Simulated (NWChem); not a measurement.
|  | SMILES | formula | geometry optimised at |
|---|---|---|---|
| A | C/C=C\Br | C3H5Br | PBE0/def2-SVP |
| B | C/C=C\Cl | C3H5Cl | PBE0/def2-SVP |
| C | C/C=C\I | C3H5I | PBE0/def2-SVP |
| D | C/C=C\F | C3H5F | PBE0/def2-SVP |

**Question.** Rank by static isotropic polarisability, lowest first, as NWChem gives it at CAM-B3LYP/def2-SVPD; def2 core potentials past Kr.

**Answer.** D (39.6 bohr³), B (52.7 bohr³), A (60.1 bohr³), C (73.3 bohr³)
